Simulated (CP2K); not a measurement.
# PM6 run of C2H8BN2P (SMILES C[B-]([NH3+])(P)C#N), part 2 of 2

CP2K 2026.2. Earlier steps stand in the parts before.

### 3 The distorted shape, same level

qs.inp reads:

```
&GLOBAL
 PROJECT qs
 RUN_TYPE ENERGY
 PRINT_LEVEL MEDIUM
&END GLOBAL

&FORCE_EVAL
 METHOD Quickstep
 &DFT
  CHARGE 0
  MULTIPLICITY 1
  &QS
   METHOD PM6
   EPS_DEFAULT 1.0E-10
   &SE
    &COULOMB
     CUTOFF [angstrom] 50
     RC_RANGE [angstrom] 0
    &END COULOMB
    &EXCHANGE
     CUTOFF [angstrom] 50
     RC_RANGE [angstrom] 0
    &END EXCHANGE
   &END SE
  &END QS
  &POISSON
   PERIODIC NONE
   POISSON_SOLVER ANALYTIC
  &END POISSON
  &SCF
   SCF_GUESS ATOMIC
   EPS_SCF 1.0E-06
   MAX_SCF 30
   &OT ON
    MINIMIZER CG
    PRECONDITIONER FULL_ALL
   &END OT
   &OUTER_SCF
    EPS_SCF 1.0E-06
    MAX_SCF 8
   &END OUTER_SCF
  &END SCF
  &PRINT
   &MOMENTS
    PERIODIC F
    REFERENCE COM
    MAX_MOMENT 1
   &END MOMENTS
   &MO_CUBES
    NLUMO 3
    NHOMO -1
    WRITE_CUBE F
   &END MO_CUBES
   &HIRSHFELD OFF
   &END HIRSHFELD
  &END PRINT
 &END DFT
 &SUBSYS
  &CELL
   ABC [angstrom] 11.7 12.5 12.3
   PERIODIC NONE
  &END CELL
  &COORD
   C     -0.572365    -0.654805     1.140044
   B     -0.167433     0.156309    -0.239433
   N      1.352029     0.726664     0.145325
   P      0.193002    -1.076728    -1.681687
   C     -1.060470     1.366108    -0.558409
   N     -1.713152     2.206449    -0.964071
   H      0.137514    -1.411144     1.379475
   H     -1.576261    -1.140265     0.980402
   H     -0.754982     0.123080     2.066592
   H      2.010261     0.101298     0.421095
   H      1.759132     1.159979    -0.736170
   H      1.394935     1.435442     0.949001
   H     -0.035790    -2.319535    -1.098809
   H     -1.177451    -1.100528    -2.226388
  &END COORD
  &TOPOLOGY
   &CENTER_COORDINATES
   &END CENTER_COORDINATES
  &END TOPOLOGY
 &END SUBSYS
&END FORCE_EVAL
```

The run is started by

```
OMP_NUM_THREADS=1 cp2k.psmp -i qs.inp -o qs.out
```

Log:

```text
CP2K| version string:                                       CP2K version 2026.2
 CP2K| Input file name                                                    qs.inp

 GLOBAL| Basis set file name                                           BASIS_SET
 GLOBAL| Potential file name                                           POTENTIAL
 GLOBAL| Coordinate file name                                      __STD_INPUT__
 GLOBAL| Method name                                                        CP2K
 GLOBAL| Project name                                                         qs
 GLOBAL| Run type                                                         ENERGY
 GLOBAL| FFT library                                                       FFTW3
 GLOBAL| Diagonalization library                                       ScaLAPACK
 GLOBAL| Global print level                                               MEDIUM
 GLOBAL| Total number of message passing processes                             1
 GLOBAL| Number of threads for this process                                    1
 GLOBAL| CPU model name                                                  UNKNOWN

 CELL| Volume [angstrom^3]:                                          1798.875000
 CELL| Vector a [angstrom]:      11.700     0.000     0.000   |a| =    11.700000
 CELL| Vector b [angstrom]:       0.000    12.500     0.000   |b| =    12.500000
 CELL| Vector c [angstrom]:       0.000     0.000    12.300   |c| =    12.300000
 CELL| Angle (b,c), alpha [degree]:                                    90.000000
 CELL| Angle (a,c), beta  [degree]:                                    90.000000
 CELL| Angle (a,b), gamma [degree]:                                    90.000000
 CELL| Numerically orthorhombic:                                             YES
 CELL| Periodicity                                                          NONE

 GENERATE|  Preliminary Number of Bonds generated:                             0
 GENERATE|  Achieved consistency in connectivity generation.

                                   2008 - 2015

 SEMIEMPIRICAL|                             Coulomb Integral cutoff/taper values
 SEMIEMPIRICAL| Cutoff [a.u.]                                             94.486
 SEMIEMPIRICAL| Taper  [a.u.]                                             94.486
 SEMIEMPIRICAL| Range  [a.u.]                                              0.000

 SEMIEMPIRICAL|                            Exchange Integral cutoff/taper values
 SEMIEMPIRICAL| Cutoff [a.u.]                                             94.486
 SEMIEMPIRICAL| Taper  [a.u.]                                             94.486
 SEMIEMPIRICAL| Range  [a.u.]                                              0.000

 ATOMIC KIND INFORMATION

  1. Atomic kind: C                                     Number of atoms:       2

     Orbital Basis Set                                             Carbon_STO-6G

       Number of orbital shell sets:                                           2
       Number of orbital shells:                                               2
       Number of primitive Cartesian functions:                               12
       Number of Cartesian basis functions:                                    4
       Number of spherical basis functions:                                    4
       Norm type:                                                              2

     AE Potential information for                                         Carbon
       Gaussian exponent of the core charge distribution:               3.373250
       Electronic configuration (s p d ...):                       2   2   0   0

  2. Atomic kind: B                                     Number of atoms:       1

     Orbital Basis Set                                              Boron_STO-6G

       Number of orbital shell sets:                                           2
       Number of orbital shells:                                               2
       Number of primitive Cartesian functions:                               12
       Number of Cartesian basis functions:                                    4
       Number of spherical basis functions:                                    4
       Norm type:                                                              2

     AE Potential information for                                          Boron
       Gaussian exponent of the core charge distribution:               2.974420
       Electronic configuration (s p d ...):                       2   1   0   0

  3. Atomic kind: N                                     Number of atoms:       2

     Orbital Basis Set                                           Nitrogen_STO-6G

       Number of orbital shell sets:                                           2
       Number of orbital shells:                                               2
       Number of primitive Cartesian functions:                               12
       Number of Cartesian basis functions:                                    4
       Number of spherical basis functions:                                    4
       Norm type:                                                              2

     AE Potential information for                                       Nitrogen
       Gaussian exponent of the core charge distribution:               3.555556
       Electronic configuration (s p d ...):                       2   3   0   0

  4. Atomic kind: P                                     Number of atoms:       1

     Orbital Basis Set                                         Phosphorus_STO-6G

       Number of orbital shell sets:                                           3
       Number of orbital shells:                                               3
       Number of primitive Cartesian functions:                               18
       Number of Cartesian basis functions:                                   10
       Number of spherical basis functions:                                    9
       Norm type:                                                              2

     AE Potential information for                                     Phosphorus
       Gaussian exponent of the core charge distribution:               1.779993
       Electronic configuration (s p d ...):                       2   3   0   0

  5. Atomic kind: H                                     Number of atoms:       8

     Orbital Basis Set                                           Hydrogen_STO-6G

       Number of orbital shell sets:                                           1
       Number of orbital shells:                                               1
       Number of primitive Cartesian functions:                                6
       Number of Cartesian basis functions:                                    1
       Number of spherical basis functions:                                    1
       Norm type:                                                              2

     AE Potential information for                                       Hydrogen
       Gaussian exponent of the core charge distribution:              12.500000
       Electronic configuration (s p d ...):                       1   0   0   0

 MOLECULE KIND INFORMATION

 All atoms are their own molecule, skipping detailed information

 TOTAL NUMBERS AND MAXIMUM NUMBERS

  Total number of            - Atomic kinds:                                   5
                             - Atoms:                                         14
                             - Shell sets:                                    21
                             - Shells:                                        21
                             - Primitive Cartesian functions:                126
                             - Cartesian basis functions:                     38
                             - Spherical basis functions:                     37

  Maximum angular momentum of the orbital basis functions:                     2

 MODULE QUICKSTEP: ATOMIC COORDINATES IN ANGSTROM

   Atom Kind Element         X             Y             Z       Z(eff)     Mass
      1    1 C     6      5.129081      5.651738      7.369942   4.0000  12.0107
      2    2 B     5      5.534013      6.462852      5.990465   3.0000  10.8110
      3    3 N     7      7.053475      7.033207      6.375223   5.0000  14.0067
[... 10 lines of this table left out ...]
     14    5 H     1      4.523995      5.206015      4.003510   1.0000   1.0079

 SCF PARAMETERS         Density guess:                                    ATOMIC
                        --------------------------------------------------------
                        max_scf:                                              30
                        max_scf_history:                                       0
                        max_diis:                                              4
                        --------------------------------------------------------
                        eps_scf:                                        1.00E-06
                        eps_scf_history:                                0.00E+00
                        eps_diis:                                       0.00E+00
                        eps_eigval:                                     1.00E-05
                        --------------------------------------------------------
                        level_shift [a.u.]:                             0.000000
                        --------------------------------------------------------
                        Outer loop SCF in use
                        No variables optimised in outer loop
                        eps_scf                                         1.00E-06
                        max_scf                                                8
                        No outer loop optimization
                        step_size                                       5.00E-01

 PW_GRID| Information for grid number                                          1
 PW_GRID| Cutoff [a.u.]                                                      1.0
 PW_GRID| spherical cutoff:                                                   NO
 PW_GRID|   Bounds   1             -4       4                Points:           9
 PW_GRID|   Bounds   2             -6       5                Points:          12
 PW_GRID|   Bounds   3             -6       5                Points:          12
 PW_GRID| Volume element (a.u.^3)   9.367         Volume (a.u.^3)     12139.4104
 PW_GRID| Grid span                                                    FULLSPACE

 POISSON| Solver                                                        ANALYTIC
 POISSON| Periodicity                                                       NONE

 Extrapolation method: initial_guess

 Number of electrons:                                                         34
 Number of occupied orbitals:                                                 17
 Number of molecular orbitals:                                                17

 Number of orbital functions:                                                 37
 Number of independent orbital functions:                                     37

 SCF WAVEFUNCTION OPTIMIZATION

  ----------------------------------- OT ---------------------------------------
  Minimizer      : CG                  : conjugate gradient
  Preconditioner : FULL_ALL            : diagonalization, state selective
  Precond_solver : DEFAULT
  Line search    : 2PNT                : 2 energies, one gradient
  stepsize       :    0.15000000                  energy_gap     :    0.08000000
  eps_taylor     :   0.10000E-15                  max_taylor     :             4
  ----------------------------------- OT ---------------------------------------

  Step     Update method      Time    Convergence         Total energy    Change
  ------------------------------------------------------------------------------
     1 OT CG       0.15E+00    0.0     0.34527466       -24.6560608699 -2.47E+01
     - OT LS       0.10E+00    0.0                      -27.5776924563
     2 OT CG       0.10E+00    0.0     0.33408675       -28.2297957185 -3.57E+00
[... 55 lines of this table left out ...]
    30 OT CG       0.78E-01    0.0     0.00169724       -33.4594563799 -8.91E-05

  Leaving inner SCF loop after reaching    30 steps.

  Core-core repulsion energy [eV]:                           2682.73515376514479
  Core Hamiltonian energy [eV]:                             -1440.13250817937683
  Two-electron integral energy [eV]:                        -4306.16151354342401
  Electronic energy [eV]:                                   -3593.21326495108906

  Total energy [eV]:                                         -910.47811118594416

  Atomic reference energy [eV]:                               911.34398377167474
  Heat of formation [kcal/mol]:                                19.96749776159139

  outer SCF iter =    1 RMS gradient =   0.17E-02 energy =        -33.4594563799

  ----------------------------------- OT ---------------------------------------
  Minimizer      : CG                  : conjugate gradient
  Preconditioner : FULL_ALL            : diagonalization, state selective
  Precond_solver : DEFAULT
  Line search    : 2PNT                : 2 energies, one gradient
  stepsize       :    0.15000000                  energy_gap     :    0.08000000
  eps_taylor     :   0.10000E-15                  max_taylor     :             4
  ----------------------------------- OT ---------------------------------------

  Step     Update method      Time    Convergence         Total energy    Change
  ------------------------------------------------------------------------------
     1 OT CG       0.15E+00    0.0     0.00216579       -33.4595314452 -7.51E-05
     - OT LS       0.34E+00    0.0                      -33.4598773106
     2 OT CG       0.34E+00    0.0     0.00032332       -33.4600377982 -5.06E-04
[... 9 lines of this table left out ...]
     7 OT CG       0.41E+00    0.0     0.00000031       -33.4600503311 -1.33E-10

  *** SCF run converged in     7 steps ***

  Core-core repulsion energy [eV]:                           2682.73515376514479
  Core Hamiltonian energy [eV]:                             -1439.94559216665812
  Two-electron integral energy [eV]:                        -4306.56767003539244
  Electronic energy [eV]:                                   -3593.22942718435434

  Total energy [eV]:                                         -910.49427341920966

  Atomic reference energy [eV]:                               911.34398377167474
  Heat of formation [kcal/mol]:                                19.59478777877271

  outer SCF iter =    2 RMS gradient =   0.31E-06 energy =        -33.4600503311
  outer SCF loop converged in   2 iterations or   72 steps

 POPULATION ANALYSIS

  # Atom   Element   Kind        Atomic population                    Net charge
       1      C         1                 4.519866                     -0.519866
       5      C         1                 3.959588                      0.040412
       2      B         2                 3.193333                     -0.193333
[... 10 lines of this table left out ...]
      14      H         5                 0.954578                      0.045422
 # Total charge                          34.000000                      0.000000

 SE_DIPOLE| Dipole type                                             non-periodic
 SE_DIPOLE| Moment [a.u.]          -2.21056862       0.34956373      -1.35653049
 SE_DIPOLE| Moment [Debye]         -5.61870446       0.88850229      -3.44795627
 SE_DIPOLE| Derivative [a.u.]       0.00000000       0.00000000       0.00000000

 *** WARNING in qs_scf_post_se.F:140 :: Printing of MO cube files not ***
 *** implemented for Semi-Empirical method.                           ***

 ENERGY| Total FORCE_EVAL ( QS ) energy [hartree]            -33.460050331098309

 MEMORY| Estimated peak process memory [MiB]                                 139

 -------------------------------------------------------------------------------
 ----                             MULTIGRID INFO                            ----
 -------------------------------------------------------------------------------
 total grid count     :          3660              cutoff [a.u.]            1.00

 -------------------------------------------------------------------------------
 -                                                                             -
 -                                T I M I N G                                  -
 -                                                                             -
 -------------------------------------------------------------------------------
 SUBROUTINE                       CALLS  ASD         SELF TIME        TOTAL TIME
                                MAXIMUM       AVERAGE  MAXIMUM  AVERAGE  MAXIMUM
 CP2K                                 1  1.0    0.002    0.002    0.329    0.329
 qs_energies                          1  2.0    0.000    0.000    0.322    0.322
 scf_env_do_scf                       1  3.0    0.000    0.000    0.319    0.319
 scf_env_do_scf_inner_loop           72  4.0    0.003    0.003    0.310    0.310
 qs_scf_new_mos                      72  5.0    0.000    0.000    0.269    0.269
 qs_scf_loop_do_ot                   72  6.0    0.000    0.000    0.269    0.269
 ot_scf_mini                         72  7.0    0.000    0.000    0.249    0.249
 dbcsr_multiply_generic            1009 10.0    0.014    0.014    0.222    0.222
 ot_mini                             72  8.0    0.000    0.000    0.124    0.124
 qs_ot_get_derivative                37  9.0    0.000    0.000    0.100    0.100
 make_m2s                          2018 11.0    0.007    0.007    0.095    0.095
 qs_ot_get_p                         74  7.9    0.000    0.000    0.094    0.094
 qs_ot_get_derivative_diag           29 10.0    0.000    0.000    0.063    0.063
 multiply_cannon                   1009 11.0    0.034    0.034    0.060    0.060
 make_images                       2018 12.0    0.018    0.018    0.052    0.052
 -------------------------------------------------------------------------------

 -------------------------------------------------------------------------------
```

It took 0.52 s on 1 thread of Arm Neoverse V2, shared host.

### 4 Outcome

The summary covers parts 1 to 2.

Level: PM6.

```
                              quantity          value
             first shape: total energy   -33.48700 Eh
            first shape: dipole moment         6.83 D
        first shape: heat of formation   2.7 kcal/mol
         distorted shape: total energy   -33.46005 Eh
        distorted shape: dipole moment         6.65 D
    distorted shape: heat of formation  19.6 kcal/mol
energy change with the atoms displaced       0.733 eV
```

What this shows: With the atoms displaced the energy rises by 0.73 eV (16.9 kcal/mol). The first shape isn't relaxed at this level, so the change isn't measured from a minimum.
